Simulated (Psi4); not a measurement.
# Cl2Hg (HgCl2): PBE/def2-QZVPD (density fitting, core potential, sweep point 6)

Aim: the vertical ionisation energy of Cl2Hg (HgCl2) at PBE/def2-QZVPD (density fitting, core potential, sweep point 6), from 2 runs. Input form: a Python script.

The calculation is run with Psi4 1.11.

### Step 1. The structure to begin with

The species is Cl2Hg (3 atoms), typed as a singlet with charge 0. As SMILES, `[Cl][Hg][Cl]`. Geometry: a GFN2-xTB relaxation, a rough one for these elements and not checked as a minimum.

Bond lengths: Hg1–Cl2 2.300 Å, Hg1–Cl3 2.303 Å. Angles: Cl2–Hg1–Cl3 179.5°.

### Step 2. A single-point energy at PBE/def2-QZVPD (density fitting, core potential, sweep point 6)

run.py reads:

```python
import psi4

psi4.set_memory(1600000000)
psi4.set_num_threads(1)
psi4.set_output_file('output.dat', False)

mol = psi4.geometry("""
0 1
Hg    -0.01148953    -0.00663294     0.00154958
Cl    -0.02777897    -0.03839923     4.34844879
Cl     0.03926851     0.04503217    -4.34999836
units bohr
symmetry c1
""")

psi4.set_options(dict(basis='def2-QZVPD', puream=True, scf_type='df', dft_radial_points=99, dft_spherical_points=590))

energy_value = psi4.energy('pbe')
print(f'total energy {energy_value:.8f} hartree = {energy_value * 27.211386:.5f} eV')
```

Command:

```console
python run.py
```

output.dat, shortened:

```text
[...]
    !!!  WARNING: ECP capability is in beta. Please check occupations closely.  !!!
[...]
  Running in c1 symmetry.
[...]
  Nuclear repulsion =  189.558138755338064
[...]
  Multiplicity = 1
[...]
  Nalpha       = 27
  Nbeta        = 27
[...]
    Number of basis functions: 230
[...]
   @DF-RKS iter   1: -1073.57616207395449   -5.72692e-01   2.38032e-03 DIIS/ADIIS
[...]
   @DF-RKS iter   8: -1073.67856256587424    2.27692e-09   6.74993e-07 DIIS
[...]
    Orbital Energies [Eh]
    ---------------------
    Doubly Occupied:
       1A   -100.676820     2A   -100.676604     3A     -9.185970
       4A     -9.185733     5A     -7.008819     6A     -7.008586
       7A     -7.000272     8A     -7.000272     9A     -7.000037
[... 5 lines of this table left out ...]
      25A     -0.299665    26A     -0.279314    27A     -0.279313
[...]
  @DF-RKS Final Energy: -1073.67856256587424
   => Energetics <=
    Nuclear Repulsion Energy =            189.5581387553380637
    One-Electron Energy =               -1918.1632254936871504
    Two-Electron Energy =                 724.9842685160747351
    DFT Exchange-Correlation Energy =     -70.0577443435998788
    Empirical Dispersion Energy =           0.0000000000000000
    VV10 Nonlocal Energy =                  0.0000000000000000
    Total Energy =                      -1073.6785625658742447
[...]
 Multipole Moments:
 ------------------------------------------------------------------------------------
     Multipole            Electronic (a.u.)      Nuclear  (a.u.)        Total (a.u.)
 ------------------------------------------------------------------------------------
 L = 1.  Multiply by 2.5417464519 to convert [e a0] to [Debye]
 Dipole X            :          0.4089494           -0.4002024            0.0087470
 Dipole Y            :          0.0510298           -0.0467449            0.0042849
 Dipole Z            :         -0.0000001           -0.0000000           -0.0000001
 Magnitude           :                                                    0.0097402
[...]
```

On the terminal:

```text
total energy -1073.67856257 hartree = -29216.28181 eV
```

Wall time 14 s (1 thread of AMD EPYC 7R43 (Zen 3), shared host); peak memory 1.2 GiB.

### Step 3. The doublet cation, same level

cl2hg.py reads:

```python
import psi4

psi4.set_memory(1600000000)
psi4.set_num_threads(1)
psi4.core.set_output_file('output.dat', False)

geom = psi4.geometry("""
1 2
Hg    -0.01148953    -0.00663294     0.00154958
Cl    -0.02777897    -0.03839923     4.34844879
Cl     0.03926851     0.04503217    -4.34999836
units au
symmetry c1
""")

psi4.set_options(dict(reference='uks', puream=True, scf_type='df', dft_radial_points=99, dft_spherical_points=590, maxiter=150))

energy_value, wavefunction = psi4.energy("pbe/def2-QZVPD", return_wfn=True)
print(f'total energy {energy_value:.8f} hartree = {energy_value * 27.211386:.5f} eV')
```

Command:

```console
python cl2hg.py
```

output.dat, shortened:

```text
[...]
    !!!  WARNING: ECP capability is in beta. Please check occupations closely.  !!!
[...]
  Running in c1 symmetry.
[...]
  Nuclear repulsion =  189.558138755338064
[...]
  Multiplicity = 2
[...]
  Nalpha       = 27
  Nbeta        = 26
[...]
    Number of basis functions: 230
[...]
   @DF-UKS iter   1: -1073.25631311957295   -2.52843e-01   1.65920e-03 DIIS/ADIIS
[...]
   @DF-UKS iter  13: -1073.28847236678553   -6.22094e-07   5.71815e-07 DIIS
[...]
   @S^2 Observed:                7.525633375E-01
[...]
  @DF-UKS Final Energy: -1073.28847236678553
   => Energetics <=
    Nuclear Repulsion Energy =            189.5581387553380637
    One-Electron Energy =               -1905.1538516200046161
    Two-Electron Energy =                 712.0451471141382171
    DFT Exchange-Correlation Energy =     -69.7379066162573480
    Empirical Dispersion Energy =           0.0000000000000000
    VV10 Nonlocal Energy =                  0.0000000000000000
    Total Energy =                      -1073.2884723667855269
[...]
 Multipole Moments:
 ------------------------------------------------------------------------------------
     Multipole            Electronic (a.u.)      Nuclear  (a.u.)        Total (a.u.)
 ------------------------------------------------------------------------------------
 L = 1.  Multiply by 2.5417464519 to convert [e a0] to [Debye]
 Dipole X            :          0.3995530           -0.4002024           -0.0006494
 Dipole Y            :          0.0431719           -0.0467449           -0.0035730
 Dipole Z            :          0.0000153           -0.0000000            0.0000153
 Magnitude           :                                                    0.0036315
[...]
```

Standard output:

```text
total energy -1073.28847237 hartree = -29205.66691 eV
```

Wall time 30 s (1 thread of AMD EPYC 7R43 (Zen 3), shared host); peak memory 1.2 GiB.

### Step 4. Results

At PBE/def2-QZVPD (density fitting, core potential, sweep point 6):

| quantity | value |
| --- | --- |
| singlet Cl2Hg: total energy | -1073.67856 Eh |
| singlet Cl2Hg: dipole moment | 0.02 D |
| singlet Cl2Hg: HOMO energy | -7.60 eV |
| singlet Cl2Hg: LUMO energy | -3.61 eV |
| singlet Cl2Hg: HOMO–LUMO gap | 3.99 eV |
| doublet cation: total energy | -1073.28847 Eh |
| doublet cation: HOMO energy (highest over α and β) | -13.73 eV |
| doublet cation: LUMO energy (lowest over α and β) | -13.66 eV |
| doublet cation: ⟨S²⟩ | 0.753 |
| vertical ionisation energy (to the doublet cation) | 10.615 eV |

What this shows: The vertical ionisation energy comes to 10.61 eV (1024 kJ/mol). The negative HOMO energy of the first species, 7.60 eV, lies 3.01 eV below that difference.
